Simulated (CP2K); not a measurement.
# GeSe (Germanium monoselenide): B97-D-D3(BJ)/TZV2P-MOLOPT-PBE-GTH (core potential, ngrids 4)

Aim: energy and forces of GeSe (Germanium monoselenide). 

The results are computed with CP2K 2026.2.

5 further runs of the same task are left out: 5 that didn't finish.

## 1. The system as given

The species is GeSe (2 atoms), meant as a singlet with charge 0. SMILES: `[Ge-]#[Se+]`. Geometry: the measured bond length.

Bond lengths: Ge1–Se2 2.135 Å.

## 2. Energy and gradient at B97-D-D3(BJ)/TZV2P-MOLOPT-PBE-GTH (core potential, ngrids 4)

Input file job.inp:

```
&GLOBAL
  PROJECT_NAME job
  RUN_TYPE ENERGY_FORCE
  PRINT_LEVEL MEDIUM
&END GLOBAL
&FORCE_EVAL
  METHOD Quickstep
  &DFT
    BASIS_SET_FILE_NAME BASIS_MOLOPT_UZH
    POTENTIAL_FILE_NAME POTENTIAL_UZH
    # Quickstep
    &QS
      METHOD GAPW
      EPS_DEFAULT 1.0E-10
    &END QS
    &MGRID
      CUTOFF 320
      REL_CUTOFF 60
      NGRIDS 4
    &END MGRID
    &POISSON
      PERIODIC NONE
      POISSON_SOLVER WAVELET
    &END POISSON
    # SCF settings
    &SCF
      SCF_GUESS ATOMIC
      EPS_SCF 1.0E-07
      MAX_SCF 80
      ADDED_MOS 5
      &DIAGONALIZATION
        ALGORITHM STANDARD
      &END DIAGONALIZATION
      &MIXING
        METHOD BROYDEN_MIXING
        ALPHA 0.3
        NBUFFER 8
      &END MIXING
    &END SCF
    # functional
    &XC
      &XC_FUNCTIONAL
        &GGA_XC_B97_D
        &END GGA_XC_B97_D
      &END XC_FUNCTIONAL
      &VDW_POTENTIAL
        POTENTIAL_TYPE PAIR_POTENTIAL
        &PAIR_POTENTIAL
          TYPE DFTD3(BJ)
          PARAMETER_FILE_NAME dftd3.dat
          REFERENCE_FUNCTIONAL B97-D
          R_CUTOFF 15
        &END PAIR_POTENTIAL
      &END VDW_POTENTIAL
    &END XC
    # extra output
    &PRINT
      &MOMENTS
        PERIODIC F
        REFERENCE COM
        MAX_MOMENT 1
      &END MOMENTS
      &MO ON
        ENERGIES T
        OCCUPATION_NUMBERS T
        NDIGITS 6
        &EACH
          QS_SCF 0
        &END EACH
        ADD_LAST NUMERIC
      &END MO
      &HIRSHFELD OFF
      &END HIRSHFELD
    &END PRINT
  &END DFT
  # atoms, cell and kinds
  &SUBSYS
    &CELL
      ABC 9.1 9.1 9.1
      PERIODIC NONE
    &END CELL
    &COORD
      Ge     0.000000     0.000000     0.000000
      Se     0.000000     0.000000     2.134629
    &END COORD
    &TOPOLOGY
      &CENTER_COORDINATES
      &END CENTER_COORDINATES
    &END TOPOLOGY
    &KIND Ge
      BASIS_SET TZV2P-MOLOPT-PBE-GTH-q4
      POTENTIAL GTH-PBE-q4
    &END KIND
    &KIND Se
      BASIS_SET TZV2P-MOLOPT-PBE-GTH-q6
      POTENTIAL GTH-PBE-q6
    &END KIND
  &END SUBSYS
  &PRINT
    &FORCES ON
    &END FORCES
  &END PRINT
&END FORCE_EVAL
```

On the command line:

```
$ OMP_NUM_THREADS=1 cp2k.psmp -i job.inp -o job.out
```

The log of the run:

```text
CP2K| version string:                                       CP2K version 2026.2
 CP2K| Input file name                                                   job.inp

 GLOBAL| Basis set file name                                    BASIS_MOLOPT_UZH
 GLOBAL| Potential file name                                       POTENTIAL_UZH
 GLOBAL| Coordinate file name                                      __STD_INPUT__
 GLOBAL| Method name                                                        CP2K
 GLOBAL| Project name                                                        job
 GLOBAL| Run type                                                   ENERGY_FORCE
 GLOBAL| FFT library                                                       FFTW3
 GLOBAL| Diagonalization library                                       ScaLAPACK
 GLOBAL| Global print level                                               MEDIUM
 GLOBAL| Total number of message passing processes                             1
 GLOBAL| Number of threads for this process                                    1
 GLOBAL| CPU model name                                                  UNKNOWN

 CELL| Volume [angstrom^3]:                                           753.571000
 CELL| Vector a [angstrom]:       9.100     0.000     0.000   |a| =     9.100000
 CELL| Vector b [angstrom]:       0.000     9.100     0.000   |b| =     9.100000
 CELL| Vector c [angstrom]:       0.000     0.000     9.100   |c| =     9.100000
 CELL| Angle (b,c), alpha [degree]:                                    90.000000
 CELL| Angle (a,c), beta  [degree]:                                    90.000000
 CELL| Angle (a,b), gamma [degree]:                                    90.000000
 CELL| Numerically orthorhombic:                                             YES
 CELL| Periodicity                                                          NONE

 GENERATE|  Preliminary Number of Bonds generated:                             0
 GENERATE|  Achieved consistency in connectivity generation.

 DFT| Spin restricted Kohn-Sham (RKS) calculation                            RKS
 DFT| Multiplicity                                                             1
 DFT| Number of spin states                                                    1
 DFT| Charge                                                                   0
 DFT| Self-interaction correction (SIC)                                       NO
 DFT| Cutoffs: density                                              1.000000E-10
 DFT|          gradient                                             1.000000E-10
 DFT|          tau                                                  1.000000E-10
 DFT|          cutoff_smoothing_range                               0.000000E+00
 DFT| XC density smoothing                                                  NONE
 DFT| XC derivatives                                                          PW

 FUNCTIONAL| GGA_XC_B97_D:
 FUNCTIONAL| {scale=1.000, spin-unpolarized}

 vdW POTENTIAL|                                                   Pair Potential
 vdW POTENTIAL|          DFT-D3 (Version 3.1)
 vdW POTENTIAL|          Potential Form: S. Grimme et al, JCP 132: 154104 (2010)
 vdW POTENTIAL|          BJ Damping: S. Grimme et al, JCC 32: 1456 (2011)
 vdW POTENTIAL|          Cutoff Radius [Bohr]:                             28.35
 vdW POTENTIAL|          s6 Scaling Factor:                               1.0000
 vdW POTENTIAL|          a1 Damping Factor:                               0.5545
 vdW POTENTIAL|          s8 Scaling Factor:                               2.2609
 vdW POTENTIAL|          a2 Damping Factor:                               3.2297
 vdW POTENTIAL|          Cutoff for CN calculation:                   0.1000E-05

 QS| Method:                                                                GAPW
 QS| Density plane wave grid type                        NON-SPHERICAL FULLSPACE
 QS| Number of grid levels:                                                    4
 QS| Density cutoff [a.u.]:                                                160.0
 QS| Multi grid cutoff [a.u.]: 1) grid level                               160.0
 QS|                           2) grid level                                53.3
 QS|                           3) grid level                                17.8
 QS|                           4) grid level                                 5.9
 QS| Grid level progression factor:                                          3.0
 QS| Relative density cutoff [a.u.]:                                        30.0
 QS| Interaction thresholds: eps_pgf_orb:                                1.0E-05
 QS|                         eps_filter_matrix:                          0.0E+00
 QS|                         eps_core_charge:                            1.0E-12
 QS|                         eps_rho_gspace:                             1.0E-10
 QS|                         eps_rho_rspace:                             1.0E-10
 QS|                         eps_gvg_rspace:                             1.0E-05
 QS|                         eps_ppl:                                    1.0E-02
 QS|                         eps_ppnl:                                   1.0E-07
 QS| GAPW|      One center basis from orbital basis primitives
 QS| GAPW|                   eps_fit:                                    1.0E-04
 QS| GAPW|                   eps_iso:                                    1.0E-12
 QS| GAPW|                   eps_svd:                                    1.0E-08
 QS| GAPW|                   eps_cpc:                                    1.0E-10
 QS| GAPW|   atom-r-grid: quadrature:                                     GC_LOG
 QS| GAPW|      atom-s-grid:  max l :                                          6
[... 145 lines left out ...]
                  Iteration          Convergence                     Energy [au]
[... 7 lines left out ...]
 Energy components [Hartree]           Total Energy ::           -3.690316072082
                                        Band Energy ::           -1.057503296010
                                     Kinetic Energy ::            1.412896862637
                                   Potential Energy ::           -5.103212934718
[... 1 line left out ...]
                                        Core Energy ::           -5.649420829851
                                          XC Energy ::           -0.966415716338
                                     Coulomb Energy ::            2.925520474107
                       Total Pseudopotential Energy ::           -7.108797941349
                       Local Pseudopotential Energy ::           -7.517344984021
                    Nonlocal Pseudopotential Energy ::            0.408547042672
[... 22 lines left out ...]
                  Iteration          Convergence                     Energy [au]
[... 8 lines left out ...]
 Energy components [Hartree]           Total Energy ::           -9.190958578332
                                        Band Energy ::           -2.108408576173
                                     Kinetic Energy ::            3.161220161012
                                   Potential Energy ::          -12.352178739344
[... 1 line left out ...]
                                        Core Energy ::          -14.962972390481
                                          XC Energy ::           -1.886581813407
                                     Coulomb Energy ::            7.658595625557
                       Total Pseudopotential Energy ::          -18.186876803645
                       Local Pseudopotential Energy ::          -19.396579897771
                    Nonlocal Pseudopotential Energy ::            1.209703094126
[... 22 lines left out ...]
  Step     Update method      Time    Convergence         Total energy    Change
[... 22 lines left out ...]
  *** SCF run converged in    20 steps ***

  Electronic density on regular grids:        -10.0000000000        0.0000000000
  Core density on regular grids:                9.9999999976       -0.0000000024
  Hard and soft densities (Lebedev):           -0.0000000000       -0.0000000000
  Total Rho_soft + Rho1_hard - Rho1_soft      -10.0000000000
  Total charge density (r-space):              -0.0000000024
  Total Rho_soft + Rho0_soft (g-space):        -0.0000000024

  Overlap energy of the core charge distribution:               0.00000034228069
  Self energy of the core charge distribution:                -28.24692146809569
  Core Hamiltonian energy:                                      6.30719100661576
  Hartree energy:                                              11.73135801557971
  Exchange-correlation energy:                                 -3.14583265391964
  Dispersion energy:                                           -0.00307305108714

  GAPW| Exc from hard and soft atomic rho1:                     0.00000000000000
  GAPW| local Eh = 1 center integrals:                          0.00000000000000

  Total energy:                                               -13.35727780862631

 MO| EIGENVALUES AND OCCUPATION NUMBERS
 MO|
 MO|  Index      Eigenvalue [a.u.]        Eigenvalue [eV]             Occupation
 MO|      1              -0.642283             -17.477404               2.000000
 MO|      2              -0.430746             -11.721194               2.000000
 MO|      3              -0.243775              -6.633443               2.000000
[... 6 lines of this table left out ...]
 MO|     10               0.097857               2.662814               0.000000
 MO| Sum:                                                              10.000000
 MO| E(Fermi):           -0.238372 a.u.         -6.486421 eV
 MO| Band gap:            0.125286 a.u.          3.409201 eV

 !-----------------------------------------------------------------------------!
                     Mulliken Population Analysis

 #  Atom  Element  Kind  Atomic population                           Net charge
       1     Ge       1          3.962997                              0.037003
       2     Se       2          6.037003                             -0.037003
 # Total charge                             10.000000                  0.000000

 !-----------------------------------------------------------------------------!

 ELECTRIC/MAGNETIC MOMENTS
  Reference Point [Bohr]              8.59825390      8.59825390      8.68233709
  Charges
    Electronic=    -10.00000000    Core=    10.00000000    Total=     0.00000000
  Dipoles are based on the traditional operator.
  Dipole moment [Debye]
    X= -0.2559351E-05 Y= -0.2559351E-05 Z= -0.1675772E+01  Total=      1.6757717

 ENERGY| Total FORCE_EVAL ( QS ) energy [hartree]            -13.357278133437976

 FORCES| Atomic forces [hartree/bohr]
 FORCES|   Atom     x               y               z               |f|
 FORCES|      1 -4.90343625E-09 -4.90343633E-09 -9.22840565E-03   9.22840565E-03
 FORCES|      2  4.85213768E-09  4.85213880E-09  9.35426927E-03   9.35426927E-03
 FORCES| Sum    -5.12985662E-11 -5.12975311E-11  1.25863622E-04
 FORCES| Total atomic force                                       1.25863622E-04

 MEMORY| Estimated peak process memory [MiB]                                 849

 -------------------------------------------------------------------------------
 ----                             MULTIGRID INFO                            ----
 -------------------------------------------------------------------------------
 count for grid        1:           9132          cutoff [a.u.]          160.00
 count for grid        2:           6603          cutoff [a.u.]           53.33
 count for grid        3:           3969          cutoff [a.u.]           17.78
 count for grid        4:           1371          cutoff [a.u.]            5.93
 total gridlevel count  :          21075

 -------------------------------------------------------------------------------
 -                                                                             -
 -                                T I M I N G                                  -
 -                                                                             -
 -------------------------------------------------------------------------------
 SUBROUTINE                       CALLS  ASD         SELF TIME        TOTAL TIME
                                MAXIMUM       AVERAGE  MAXIMUM  AVERAGE  MAXIMUM
 CP2K                                 1  1.0    0.014    0.014   15.325   15.325
 qs_forces                            1  2.0    0.000    0.000   15.052   15.052
 qs_energies                          1  3.0    0.000    0.000   14.477   14.477
 scf_env_do_scf                       1  4.0    0.000    0.000   14.253   14.253
 scf_env_do_scf_inner_loop           20  5.0    0.001    0.001   14.253   14.253
 rebuild_ks_matrix                   21  6.9    0.000    0.000   11.954   11.954
 qs_ks_build_kohn_sham_matrix        21  7.9    0.003    0.003   11.954   11.954
 qs_ks_update_qs_env                 20  6.0    0.000    0.000   11.381   11.381
 qs_vxc_create                       21  8.9    0.000    0.000    7.119    7.119
 xc_vxc_pw_create                    21  9.9    0.099    0.099    7.119    7.119
 fft_wrap_pw1pw2                    440 10.9    0.006    0.006    6.780    6.780
 fft_wrap_pw1pw2_160                314 12.0    0.062    0.062    6.585    6.585
 xc_rho_set_and_dset_create          21 10.9    0.066    0.066    4.811    4.811
 fft3d_s                            441 12.8    4.161    4.161    4.168    4.168
 xc_functional_eval                  21 11.9    0.000    0.000    3.446    3.446
 -------------------------------------------------------------------------------

 -------------------------------------------------------------------------------
```

Wall time 16 s (1 thread of Arm Neoverse V2, shared host); peak memory 0.83 GiB.

## 3. What came out

At B97-D-D3(BJ)/TZV2P-MOLOPT-PBE-GTH (core potential, ngrids 4):

```
                quantity         value
            total energy  -13.35728 Eh
           dipole moment        1.68 D
             HOMO energy      -6.49 eV
             LUMO energy      -3.08 eV
           HOMO–LUMO gap       3.41 eV
       dispersion energy  -8.07 kJ/mol
largest force on an atom    0.481 eV/Å
```

**Reading.** The largest force is 0.48 eV/Å: the shape isn't a stationary point for this species at this level.
